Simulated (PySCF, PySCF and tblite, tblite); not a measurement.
# C₆H₅BBrCl: telling isomers apart by computed NMR, part 3 of 4

PySCF and tblite. Atoms count from 0. Earlier steps stand in the parts before.

### Step 11. Shieldings, isomer B, conformer 2: PBE0/pcSseg-1

The job: settings as JSON, then the geometry in Å.

```
{"job": {"xc": "PBE0", "basis": "pcSseg-1", "kind": "nmr", "pop": false}, "charge": 0, "multiplicity": 1}
C     -2.737288     0.956083     0.592244
C     -1.528670     0.442722     0.367046
C     -1.240019    -0.961400     0.480383
C     -0.025667    -1.505832     0.262068
C      1.099427    -0.764263    -0.104360
C      2.088790    -0.133099    -0.425280
B      3.303758     0.635165    -0.819903
Cl     3.216774     2.340965    -1.099915
Br     4.962630    -0.256818    -1.020024
H     -3.570674     0.333456     0.875356
H     -2.934013     2.010097     0.502391
H     -0.701970     1.081241     0.084413
H     -2.062016    -1.606606     0.760982
H      0.128259    -2.572184     0.366584
```

What it wrote:

```text
coarse grid: 62272 points
cycle   1  E = -3289.7070821426  dE =  1.448e-01  |g| = 7.797e-01  |ddm| = 4.225e+00
cycle   2  E = -3289.7095458095  dE = -2.464e-03  |g| = 5.233e-01  |ddm| = 8.238e-01
cycle   3  E = -3289.7503512733  dE = -4.081e-02  |g| = 1.697e-01  |ddm| = 5.283e-01
cycle   4  E = -3289.7556137431  dE = -5.262e-03  |g| = 8.599e-02  |ddm| = 1.855e-01
cycle   5  E = -3289.7574077366  dE = -1.794e-03  |g| = 2.308e-02  |ddm| = 8.123e-02
cycle   6  E = -3289.7575434560  dE = -1.357e-04  |g| = 5.316e-03  |ddm| = 2.701e-02
cycle   7  E = -3289.7575500718  dE = -6.616e-06  |g| = 2.055e-03  |ddm| = 7.418e-03
final grid: 130136 points
cycle   8  E = -3289.7575523846  dE =  2.976e-06  |g| = 3.798e-03  |ddm| = 7.138e-03
cycle   9  E = -3289.7575408972  dE =  1.149e-05  |g| = 7.305e-03  |ddm| = 1.196e-02
cycle  10  E = -3289.7575565763  dE = -1.568e-05  |g| = 5.678e-04  |ddm| = 7.984e-03
cycle  11  E = -3289.7575566599  dE = -8.357e-08  |g| = 1.002e-04  |ddm| = 5.196e-04
cycle  12  E = -3289.7575566626  dE = -2.646e-09  |g| = 1.335e-05  |ddm| = 9.613e-05
cycle  13  E = -3289.7575566626  dE = -3.729e-11  |g| = 3.348e-06  |ddm| = 1.442e-05
converged SCF energy = -3289.7575566626

GIAO shielding tensors (ppm)
atom      isotropic    diamagn.    paramagn.     s11        s22        s33       span
  0 C       51.994     252.866    -200.872    -57.701     52.572    161.111    218.812
  1 C       43.747     255.619    -211.872    -72.002     39.117    164.125    236.127
  2 C       26.102     257.178    -231.076    -93.730     24.897    147.141    240.871
  3 C       72.408     259.415    -187.007    -18.999     79.393    156.831    175.831
  4 C       64.715     259.220    -194.505    -14.666      7.446    201.366    216.032
  5 C       73.453     261.938    -188.485     -5.174     15.487    210.046    215.220
  6 B       53.687     194.504    -140.818     24.816     40.689     95.555     70.738
  7 Cl     648.234    1147.499    -499.265    346.463    705.518    892.721    546.258
  8 Br    2065.639    3120.806   -1055.167   1402.167   2359.947   2434.803   1032.636
  9 H       25.751      29.806      -4.055     22.519     25.262     29.471      6.952
 10 H       25.696      29.712      -4.017     23.023     24.809     29.255      6.232
 11 H       24.131      33.792      -9.661     21.147     21.385     29.860      8.713
 12 H       24.720      32.143      -7.423     21.847     24.029     28.285      6.438
 13 H       25.731      29.912      -4.181     22.048     26.657     28.490      6.442
```

Run time: 33 s. Hardware: 1 thread of Arm Neoverse V1, shared host; peak memory 1.1 GiB.

In short: HOMO -7.10 eV, LUMO -2.77 eV; dipole 3.71 D.

### Step 12. Shieldings, isomer B, conformer 3: PBE0/pcSseg-1

The job: settings as JSON, then the geometry in Å.

```
{"job": {"xc": "PBE0", "basis": "pcSseg-1", "kind": "nmr", "pop": false}, "charge": 0, "multiplicity": 1}
C     -1.730156     0.788638    -0.296666
C     -1.918010    -0.485177    -0.638468
C     -1.078029    -1.606302    -0.288654
C      0.166439    -1.592921     0.231439
C      0.937148    -0.468898     0.530076
C      1.684531     0.449987     0.811262
B      2.570210     1.601084     1.146772
Cl     2.095101     3.222125     0.767776
Br     4.234452     1.294017     1.997370
H     -0.897440     1.103900     0.306685
H     -2.420250     1.554611    -0.607016
H     -2.791876    -0.747053    -1.222967
H     -1.512133    -2.578413    -0.487201
H      0.659335    -2.536071     0.438463
```

What it wrote:

```text
coarse grid: 62272 points
cycle   1  E = -3289.7007338399  dE =  1.468e-01  |g| = 7.807e-01  |ddm| = 4.252e+00
cycle   2  E = -3289.7015387997  dE = -8.050e-04  |g| = 5.282e-01  |ddm| = 8.239e-01
cycle   3  E = -3289.7440140891  dE = -4.248e-02  |g| = 1.663e-01  |ddm| = 5.666e-01
cycle   4  E = -3289.7498158959  dE = -5.802e-03  |g| = 7.184e-02  |ddm| = 1.965e-01
cycle   5  E = -3289.7510319643  dE = -1.216e-03  |g| = 2.446e-02  |ddm| = 7.211e-02
cycle   6  E = -3289.7511829487  dE = -1.510e-04  |g| = 6.908e-03  |ddm| = 2.743e-02
cycle   7  E = -3289.7511948730  dE = -1.192e-05  |g| = 1.727e-03  |ddm| = 7.303e-03
cycle   8  E = -3289.7511955880  dE = -7.150e-07  |g| = 5.665e-04  |ddm| = 1.850e-03
final grid: 130136 points
cycle   9  E = -3289.7511814384  dE =  4.476e-08  |g| = 8.190e-04  |ddm| = 3.471e-03
cycle  10  E = -3289.7511811091  dE =  3.293e-07  |g| = 1.408e-03  |ddm| = 1.800e-03
cycle  11  E = -3289.7511815882  dE = -4.791e-07  |g| = 2.864e-04  |ddm| = 1.184e-03
cycle  12  E = -3289.7511816079  dE = -1.971e-08  |g| = 4.093e-05  |ddm| = 2.478e-04
cycle  13  E = -3289.7511816084  dE = -4.547e-10  |g| = 9.394e-06  |ddm| = 4.492e-05
converged SCF energy = -3289.7511816084

GIAO shielding tensors (ppm)
atom      isotropic    diamagn.    paramagn.     s11        s22        s33       span
  0 C       48.617     258.332    -209.714    -70.674     45.757    170.768    241.442
  1 C       48.830     256.069    -207.239    -68.296     56.255    158.531    226.827
  2 C       33.038     255.954    -222.916    -93.428     31.360    161.184    254.612
  3 C       74.880     258.978    -184.098    -20.096     83.744    160.993    181.089
  4 C       62.536     259.464    -196.927    -15.070      2.600    200.079    215.150
  5 C       71.604     261.581    -189.976     -1.920     15.866    200.867    202.787
  6 B       53.418     194.075    -140.658     24.229     40.685     95.339     71.111
  7 Cl     650.556    1147.454    -496.899    347.127    703.970    900.569    553.442
  8 Br    2051.368    3121.240   -1069.872   1383.549   2336.963   2433.591   1050.043
  9 H       24.051      33.819      -9.769     20.233     24.781     27.138      6.905
 10 H       25.364      29.668      -4.304     23.120     25.009     27.964      4.844
 11 H       25.142      29.468      -4.326     22.967     24.592     27.867      4.900
 12 H       24.896      30.046      -5.150     23.062     23.352     28.273      5.211
 13 H       25.587      30.008      -4.421     21.641     26.401     28.719      7.078
```

Wall time 33 s (1 thread of Arm Neoverse V1, shared host); peak memory 1.1 GiB.

This run: HOMO -7.10 eV, LUMO -2.87 eV; dipole 3.25 D.

### Step 13. Boltzmann average, isomer B: properties at PBE0/pcSseg-1

The job: settings as JSON, then the geometry in Å.

```
{"job": {"study": "conf", "smiles": "C=C/C=C\\C#CB(Cl)Br", "search": {"seed": 5503, "n_embed": 60, "ff_keep": 14, "window": 2.5, "nmax": 5, "temps": [250, 298.15, 350], "t_ref": 298.15, "order": 0.002}, "level": {"nmr": {"xc": "PBE0", "basis": "pcSseg-1"}}, "kind": "conf"}, "charge": 0, "multiplicity": 1}
C     -2.622933     0.540978     1.190594
C     -1.434410     0.192068     0.699742
C     -0.970488    -1.168352     0.664671
C      0.224971    -1.548478     0.168451
C      1.152309    -0.652603    -0.367395
C      1.968565     0.119116    -0.835002
B      2.923641     1.118341    -1.392071
Cl     4.439037     0.638992    -2.070601
Br     2.457962     2.956457    -1.351872
H     -3.305969    -0.190416     1.591975
H     -2.951198     1.565288     1.206141
H     -0.763132     0.940751     0.300337
H     -1.636416    -1.921910     1.064219
H      0.517382    -2.590706     0.167574
```

What it wrote:

```text
conformer  sym    E(xTB)   E(DFT)   G(298.15 K)  weight  dipole/D
    1     Cs      0.000    0.000    0.000   0.5303    3.709
    2     Cs      0.239    0.103    0.076   0.4664    3.712
    3     C1      2.675    3.636    3.013   0.0033    3.246

mean shielding (ppm) by class
class atoms           250 K   298.15 K      350 K
  0 C  0             51.849     51.843      51.83
  1 C  1             43.667     43.679     43.703
  2 C  2             25.556     25.579     25.617
  3 C  3              72.42     72.425     72.436
  4 C  4             64.222     64.224      64.22
  5 C  5             73.364     73.361     73.354
  6 B  6             53.725     53.723     53.722
  7 Cl 7            650.614    650.587    650.568
  8 Br 8           2061.907   2061.924   2061.907
  9 H  9              25.74     25.737     25.729
 10 H  10            25.689     25.688     25.687
 11 H  11            24.105     24.108     24.112
 12 H  12            24.701     24.702     24.703
 13 H  13             25.75     25.749     25.748
```

The search (ETKDG and KDG, UFF, GFN2-xTB) embedded 60 structures, kept 4 distinct ones after the force field and 3 after xTB; 3 were carried on (window 2.5 kcal/mol at the search's own energies). Energies: PBE0/pcSseg-1 with D3(BJ).

The conformers at 298 K:

```
no.  group  mirror pair  ΔE xTB  ΔE DFT    ΔG  weight (%)  μ (D)  C0–C1–C2–C3 (°)     A, B, C (GHz)
  1     Cs           no    0.00    0.00  0.00        53.0   3.71              180  1.40, 0.42, 0.32
  2     Cs           no    0.24    0.10  0.08        46.6   3.71             -180  1.87, 0.34, 0.29
  3     C1          yes    2.67    3.64  3.01         0.3   3.25              -13  1.77, 0.39, 0.32
```

Energies in kcal/mol. ΔG holds xTB vibrations and rotation, symmetry numbers and mirror pairs.

Weights (%) by temperature:

```
no.  250 K  298 K  350 K
  1   53.8   53.0   52.4
  2   46.1   46.6   46.9
  3    0.1    0.3    0.8
```

Other ways of weighting, at the same temperature:

```
                                  scheme    1   2   3  mean μ (D)
                         DFT free energy   53  47   0        3.71
            DFT energy, symmetry counted   54  46   0        3.71
                        DFT energy alone   54  46   0        3.71
            xTB energy, symmetry counted   59  40   1        3.70
                         xTB free energy   58  40   2        3.70
                   lowest conformer only  100   0   0        3.71
                           equal weights   33  33  33        3.56
conformers found from three starts alone   53  47   0        3.71
```

Shifts against references run at the same level ($^{79}$Br HBr 2622, $^{1}$H TMS 31.72, $^{11}$B BF3·OEt2 100.1, $^{35}$Cl HCl 950, $^{13}$C TMS 186.9 ppm of shielding), by class of atoms, at 298 K:

```
atoms                         environment  no. 1  no. 2  no. 3  average
   C2                           alkene CH  161.9  160.8  153.9    161.3
   C1                           alkene CH  143.3  143.2  138.1    143.2
   C0                terminal =CH2 carbon  135.2  134.9  138.3    135.1
   C4                       alkyne carbon  123.1  122.2  124.4    122.7
   C3                           alkene CH  114.5  114.5  112.0    114.5
   C5                       alkyne carbon  113.6  113.5  115.3    113.6
  H11            hydrogen on an alkene CH   7.64   7.59   6.57     7.61
  H12            hydrogen on an alkene CH   7.03   7.00   6.82     7.01
  H10  hydrogen on a terminal =CH2 carbon   6.03   6.02   6.35     6.03
   H9  hydrogen on a terminal =CH2 carbon   5.98   5.97   7.67     5.98
  H13            hydrogen on an alkene CH   5.95   5.98   6.13     5.97
   B6           boron bonded to C, Br, Cl   46.3   46.4   46.6     46.3
  Cl7                chlorine bonded to B    297    302    299      299
  Br8                 bromine bonded to B    563    556    571      560
```

Effective distances for nuclear Overhauser effects, ⟨r⁻⁶⟩^(−1/6) over all pairs of two classes (Å): H9···H10 1.83; H12···H13 2.43; H10···H11 2.45; H9···H12 2.46; H9···H11 3.07; H11···H12 3.08; H10···H12 3.73; H11···H13 3.76.

### Step 14. Shieldings, isomer B, conformer 1: B97-2/pcSseg-1 in acetone

The job: settings as JSON, then the geometry in Å.

```
{"job": {"xc": "B97-2", "basis": "pcSseg-1", "solvent": "acetone", "kind": "nmr", "pop": false}, "charge": 0, "multiplicity": 1}
C     -2.622933     0.540978     1.190594
C     -1.434410     0.192068     0.699742
C     -0.970488    -1.168352     0.664671
C      0.224971    -1.548478     0.168451
C      1.152309    -0.652603    -0.367395
C      1.968565     0.119116    -0.835002
B      2.923641     1.118341    -1.392071
Cl     4.439037     0.638992    -2.070601
Br     2.457962     2.956457    -1.351872
H     -3.305969    -0.190416     1.591975
H     -2.951198     1.565288     1.206141
H     -0.763132     0.940751     0.300337
H     -1.636416    -1.921910     1.064219
H      0.517382    -2.590706     0.167574
```

What it wrote:

```text
coarse grid: 62272 points
cycle   1  E = -3291.1065595817  dE =  9.818e-02  |g| = 7.166e-01  |ddm| = 4.221e+00
cycle   2  E = -3291.1079983867  dE = -1.439e-03  |g| = 4.773e-01  |ddm| = 8.302e-01
cycle   3  E = -3291.1491320557  dE = -4.113e-02  |g| = 1.514e-01  |ddm| = 4.984e-01
cycle   4  E = -3291.1543604241  dE = -5.228e-03  |g| = 5.379e-02  |ddm| = 1.602e-01
cycle   5  E = -3291.1550109106  dE = -6.505e-04  |g| = 1.829e-02  |ddm| = 5.042e-02
cycle   6  E = -3291.1550968676  dE = -8.596e-05  |g| = 5.090e-03  |ddm| = 2.170e-02
cycle   7  E = -3291.1551031082  dE = -6.241e-06  |g| = 1.555e-03  |ddm| = 5.581e-03
final grid: 130136 points
cycle   8  E = -3291.1550238036  dE =  9.641e-07  |g| = 2.475e-03  |ddm| = 4.331e-03
cycle   9  E = -3291.1550205127  dE =  3.291e-06  |g| = 4.279e-03  |ddm| = 5.749e-03
cycle  10  E = -3291.1550253831  dE = -4.870e-06  |g| = 4.747e-04  |ddm| = 3.852e-03
cycle  11  E = -3291.1550254432  dE = -6.009e-08  |g| = 6.433e-05  |ddm| = 4.409e-04
cycle  12  E = -3291.1550254443  dE = -1.030e-09  |g| = 1.034e-05  |ddm| = 6.987e-05
cycle  13  E = -3291.1550254443  dE = -2.638e-11  |g| = 3.198e-06  |ddm| = 1.169e-05
converged SCF energy = -3291.1550254443

GIAO shielding tensors (ppm)
atom      isotropic    diamagn.    paramagn.     s11        s22        s33       span
  0 C       49.415     252.590    -203.176    -58.630     44.790    162.083    220.713
  1 C       47.122     256.103    -208.981    -64.190     42.935    162.619    226.810
  2 C       23.684     256.573    -232.890    -94.094     15.867    149.278    243.373
  3 C       76.901     258.942    -182.041     -8.788     82.728    156.762    165.550
  4 C       62.508     259.764    -197.255    -15.351      5.745    197.131    212.481
  5 C       77.631     262.916    -185.285      1.689     21.786    209.417    207.727
  6 B       57.578     194.696    -137.117     33.628     43.740     95.367     61.738
  7 Cl     679.879    1145.499    -465.620    395.828    743.881    899.928    504.101
  8 Br    2094.583    3125.484   -1030.901   1464.130   2391.415   2428.204    964.074
  9 H       25.480      29.526      -4.047     22.357     24.993     29.088      6.731
 10 H       25.491      29.630      -4.139     22.771     24.667     29.035      6.264
 11 H       24.280      34.188      -9.908     21.394     21.748     29.698      8.304
 12 H       24.371      31.769      -7.398     21.784     23.587     27.742      5.958
 13 H       25.680      29.711      -4.031     21.942     27.019     28.079      6.137
```

It took 35 s on 1 thread of Arm Neoverse V1, shared host; peak memory 1.2 GiB.

Key values: HOMO -6.74 eV, LUMO -2.73 eV; dipole 5.09 D.

### Step 15. Single-point energy, isomer B, conformer 1: HF/pcseg-1 in acetone

The job, as its differences from that of step 14:

```diff
@@ -1,2 +1,2 @@
-{"job": {"xc": "B97-2", "basis": "pcSseg-1", "solvent": "acetone", "kind": "nmr", "pop": false}, "charge": 0, "multiplicity": 1}
+{"job": {"xc": "HF", "basis": "pcseg-1", "solvent": "acetone", "kind": "sp"}, "charge": 0, "multiplicity": 1}
 C     -2.622933     0.540978     1.190594
```

What it wrote:

```text
final grid: 130136 points
cycle   1  E = -3286.1638090383  dE =  1.124e+00  |g| = 5.639e-01  |ddm| = 4.401e+00
cycle   2  E = -3286.2761552357  dE = -1.123e-01  |g| = 2.099e-01  |ddm| = 1.137e+00
cycle   3  E = -3286.2904070158  dE = -1.425e-02  |g| = 6.474e-02  |ddm| = 5.694e-01
cycle   4  E = -3286.2923938023  dE = -1.987e-03  |g| = 1.420e-02  |ddm| = 1.412e-01
cycle   5  E = -3286.2925026497  dE = -1.088e-04  |g| = 6.733e-03  |ddm| = 3.156e-02
cycle   6  E = -3286.2925419642  dE = -3.931e-05  |g| = 3.295e-03  |ddm| = 1.565e-02
cycle   7  E = -3286.2925549253  dE = -1.296e-05  |g| = 1.814e-03  |ddm| = 9.153e-03
cycle   8  E = -3286.2925602610  dE = -5.336e-06  |g| = 8.244e-04  |ddm| = 6.458e-03
cycle   9  E = -3286.2925617659  dE = -1.505e-06  |g| = 3.534e-04  |ddm| = 3.910e-03
cycle  10  E = -3286.2925620295  dE = -2.636e-07  |g| = 1.306e-04  |ddm| = 1.891e-03
cycle  11  E = -3286.2925620560  dE = -2.648e-08  |g| = 3.415e-05  |ddm| = 6.534e-04
cycle  12  E = -3286.2925620572  dE = -1.157e-09  |g| = 1.413e-05  |ddm| = 1.079e-04
cycle  13  E = -3286.2925620573  dE = -1.528e-10  |g| = 5.367e-06  |ddm| = 4.092e-05
converged SCF energy = -3286.2925620573
```

It took 6.5 s on 1 thread of Arm Neoverse V1, shared host; peak memory 0.71 GiB.

Key values: HOMO -8.83 eV, LUMO 0.68 eV; dipole 5.44 D.

### Step 16. Shieldings, isomer B, conformer 2: B97-2/pcSseg-1 in acetone

The job: settings as JSON, then the geometry in Å.

```
{"job": {"xc": "B97-2", "basis": "pcSseg-1", "solvent": "acetone", "kind": "nmr", "pop": false}, "charge": 0, "multiplicity": 1}
C     -2.737288     0.956083     0.592244
C     -1.528670     0.442722     0.367046
C     -1.240019    -0.961400     0.480383
C     -0.025667    -1.505832     0.262068
C      1.099427    -0.764263    -0.104360
C      2.088790    -0.133099    -0.425280
B      3.303758     0.635165    -0.819903
Cl     3.216774     2.340965    -1.099915
Br     4.962630    -0.256818    -1.020024
H     -3.570674     0.333456     0.875356
H     -2.934013     2.010097     0.502391
H     -0.701970     1.081241     0.084413
H     -2.062016    -1.606606     0.760982
H      0.128259    -2.572184     0.366584
```

What it wrote:

```text
coarse grid: 62272 points
cycle   1  E = -3291.1064723041  dE =  9.741e-02  |g| = 7.173e-01  |ddm| = 4.221e+00
cycle   2  E = -3291.1078645510  dE = -1.392e-03  |g| = 4.784e-01  |ddm| = 8.273e-01
cycle   3  E = -3291.1491338960  dE = -4.127e-02  |g| = 1.514e-01  |ddm| = 4.998e-01
cycle   4  E = -3291.1543566571  dE = -5.223e-03  |g| = 5.388e-02  |ddm| = 1.600e-01
cycle   5  E = -3291.1550097506  dE = -6.531e-04  |g| = 1.825e-02  |ddm| = 5.075e-02
cycle   6  E = -3291.1550952478  dE = -8.550e-05  |g| = 5.105e-03  |ddm| = 2.140e-02
cycle   7  E = -3291.1551015274  dE = -6.280e-06  |g| = 1.554e-03  |ddm| = 5.564e-03
final grid: 130136 points
cycle   8  E = -3291.1550501139  dE =  9.701e-07  |g| = 2.488e-03  |ddm| = 4.880e-03
cycle   9  E = -3291.1550467514  dE =  3.362e-06  |g| = 4.317e-03  |ddm| = 5.798e-03
cycle  10  E = -3291.1550517106  dE = -4.959e-06  |g| = 4.857e-04  |ddm| = 3.888e-03
cycle  11  E = -3291.1550517736  dE = -6.292e-08  |g| = 6.417e-05  |ddm| = 4.448e-04
cycle  12  E = -3291.1550517746  dE = -1.008e-09  |g| = 1.071e-05  |ddm| = 7.037e-05
cycle  13  E = -3291.1550517746  dE = -3.274e-11  |g| = 3.264e-06  |ddm| = 1.216e-05
converged SCF energy = -3291.1550517746

GIAO shielding tensors (ppm)
atom      isotropic    diamagn.    paramagn.     s11        s22        s33       span
  0 C       49.637     252.548    -202.911    -58.354     45.083    162.181    220.535
  1 C       47.223     256.108    -208.885    -64.126     42.981    162.816    226.942
  2 C       24.629     256.613    -231.984    -92.939     17.166    149.660    242.600
  3 C       76.956     259.047    -182.091     -9.178     83.348    156.698    165.877
  4 C       63.375     259.784    -196.409    -14.520      6.154    198.492    213.012
  5 C       77.757     262.143    -184.385      2.063     21.639    209.569    207.506
  6 B       57.594     195.336    -137.742     31.421     45.928     95.432     64.011
  7 Cl     673.392    1148.329    -474.936    389.545    740.475    890.158    500.613
  8 Br    2108.297    3122.148   -1013.851   1477.455   2421.922   2425.514    948.059
  9 H       25.496      29.520      -4.024     22.321     25.019     29.147      6.826
 10 H       25.499      29.530      -4.031     22.791     24.730     28.976      6.185
 11 H       24.320      34.094      -9.775     21.445     21.597     29.917      8.472
 12 H       24.404      31.831      -7.426     21.730     23.603     27.880      6.150
 13 H       25.655      29.784      -4.130     21.882     26.773     28.308      6.426
```

Run time: 35 s. Hardware: 1 thread of Arm Neoverse V1, shared host; peak memory 1.1 GiB.

In short: HOMO -6.74 eV, LUMO -2.73 eV; dipole 5.10 D.

### Step 17. Single-point energy, isomer B, conformer 2: HF/pcseg-1 in acetone

The job, as its differences from that of step 16:

```diff
@@ -1,2 +1,2 @@
-{"job": {"xc": "B97-2", "basis": "pcSseg-1", "solvent": "acetone", "kind": "nmr", "pop": false}, "charge": 0, "multiplicity": 1}
+{"job": {"xc": "HF", "basis": "pcseg-1", "solvent": "acetone", "kind": "sp"}, "charge": 0, "multiplicity": 1}
 C     -2.737288     0.956083     0.592244
```

What it wrote:

```text
final grid: 130136 points
cycle   1  E = -3286.1637624210  dE =  1.122e+00  |g| = 5.640e-01  |ddm| = 4.416e+00
cycle   2  E = -3286.2761635792  dE = -1.124e-01  |g| = 2.099e-01  |ddm| = 1.116e+00
cycle   3  E = -3286.2904216112  dE = -1.426e-02  |g| = 6.474e-02  |ddm| = 5.431e-01
cycle   4  E = -3286.2924074926  dE = -1.986e-03  |g| = 1.424e-02  |ddm| = 1.411e-01
cycle   5  E = -3286.2925161636  dE = -1.087e-04  |g| = 6.748e-03  |ddm| = 3.077e-02
cycle   6  E = -3286.2925553197  dE = -3.916e-05  |g| = 3.295e-03  |ddm| = 1.552e-02
cycle   7  E = -3286.2925682372  dE = -1.292e-05  |g| = 1.808e-03  |ddm| = 9.041e-03
cycle   8  E = -3286.2925735634  dE = -5.326e-06  |g| = 8.201e-04  |ddm| = 6.484e-03
cycle   9  E = -3286.2925750553  dE = -1.492e-06  |g| = 3.521e-04  |ddm| = 3.902e-03
cycle  10  E = -3286.2925753166  dE = -2.613e-07  |g| = 1.295e-04  |ddm| = 1.884e-03
cycle  11  E = -3286.2925753425  dE = -2.597e-08  |g| = 3.387e-05  |ddm| = 6.489e-04
cycle  12  E = -3286.2925753437  dE = -1.115e-09  |g| = 1.411e-05  |ddm| = 1.052e-04
cycle  13  E = -3286.2925753438  dE = -1.610e-10  |g| = 5.399e-06  |ddm| = 4.035e-05
converged SCF energy = -3286.2925753438
```

It took 6.3 s on 1 thread of Arm Neoverse V1, shared host; peak memory 0.58 GiB.

This run: HOMO -8.84 eV, LUMO 0.68 eV; dipole 5.45 D.

[end of part 3 of 4]
